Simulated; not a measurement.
# Zn2O3: the cost of one run

Method: DFT PBE, scalar-relativistic, plane waves, PAW.

2 further runs of the same task are left out: 1 that didn't finish, 1 set aside as unsound or not needed.

## Step 1: The system as given

It takes space group Pm-3m (No. 221, cubic). Conventional cell: a = 3.842 Å, b = 3.842 Å, c = 3.842 Å, α = 90.00°, β = 90.00°, γ = 90.00°. Around Zn (site symmetry m-3m) lie 12 O at 2.72 Å. Around Zn (site symmetry m-3m) lie 6 O at 1.92 Å. O (site symmetry 4/mmm) is surrounded by 6 Zn at 1.92 to 2.72 Å.

Coordinates:

```cif
data_structure
_symmetry_space_group_name_H-M 'Pm-3m'
_symmetry_Int_Tables_number 221
_cell_length_a 3.8420
_cell_length_b 3.8420
_cell_length_c 3.8420
_cell_angle_alpha 90.000
_cell_angle_beta 90.000
_cell_angle_gamma 90.000
_cell_volume 56.71
loop_
_atom_site_label
_atom_site_type_symbol
_atom_site_symmetry_multiplicity
_atom_site_Wyckoff_symbol
_atom_site_fract_x
_atom_site_fract_y
_atom_site_fract_z
_atom_site_occupancy
Zn1 Zn 1 b 0.50000 0.50000 0.50000 1
Zn2 Zn 1 a 0.00000 0.00000 0.00000 1
O1 O 3 d 0.50000 0.00000 0.00000 1
```

Recipe of the guess: species swapped into a database cell of Tl2F3 (Pm-3m, No. 221), with Zn on the Tl sites and O on the F sites. Its size is a rough estimate.

## Step 2: Probe: one point on a coarse mesh

Contents of input.yaml:

```yaml
crystal:
  lattice:
    - [3.84195946, 0.0, 0.0]
    - [0.0, 3.84195946, 0.0]
    - [0.0, 0.0, 3.84195946]
  atoms:
    - { symbol: Zn, position: [0.5, 0.5, 0.5] }
    - { symbol: Zn, position: [0.0, 0.0, 0.0] }
    - { symbol: O, position: [0.5, 0.0, 0.0] }
    - { symbol: O, position: [0.0, 0.5, 0.0] }
    - { symbol: O, position: [0.0, 0.0, 0.5] }
basis:
  ecutwfc: 420
kpoints:
  mp_grid: { grid: [4, 4, 4] }
hamiltonian:
  xc: pbe
scf:
  occupations: { method: gaussian, width: 0.1 }
  lower_state_search: "off"
output:
  forces: true
  stress: true
  eigenvalues: true
```

Started as:

```console
dft run input.yaml --threads 1 --pin off --max-ram 2560MiB --backend cpu --events-out ev --progress --plain --runs-dir out
```

**Question.** How long does this run take on 1 thread of Arm Neoverse V1, shared host, and how much memory does it need?

About 1.2 s, with a peak of 0.28 GiB.
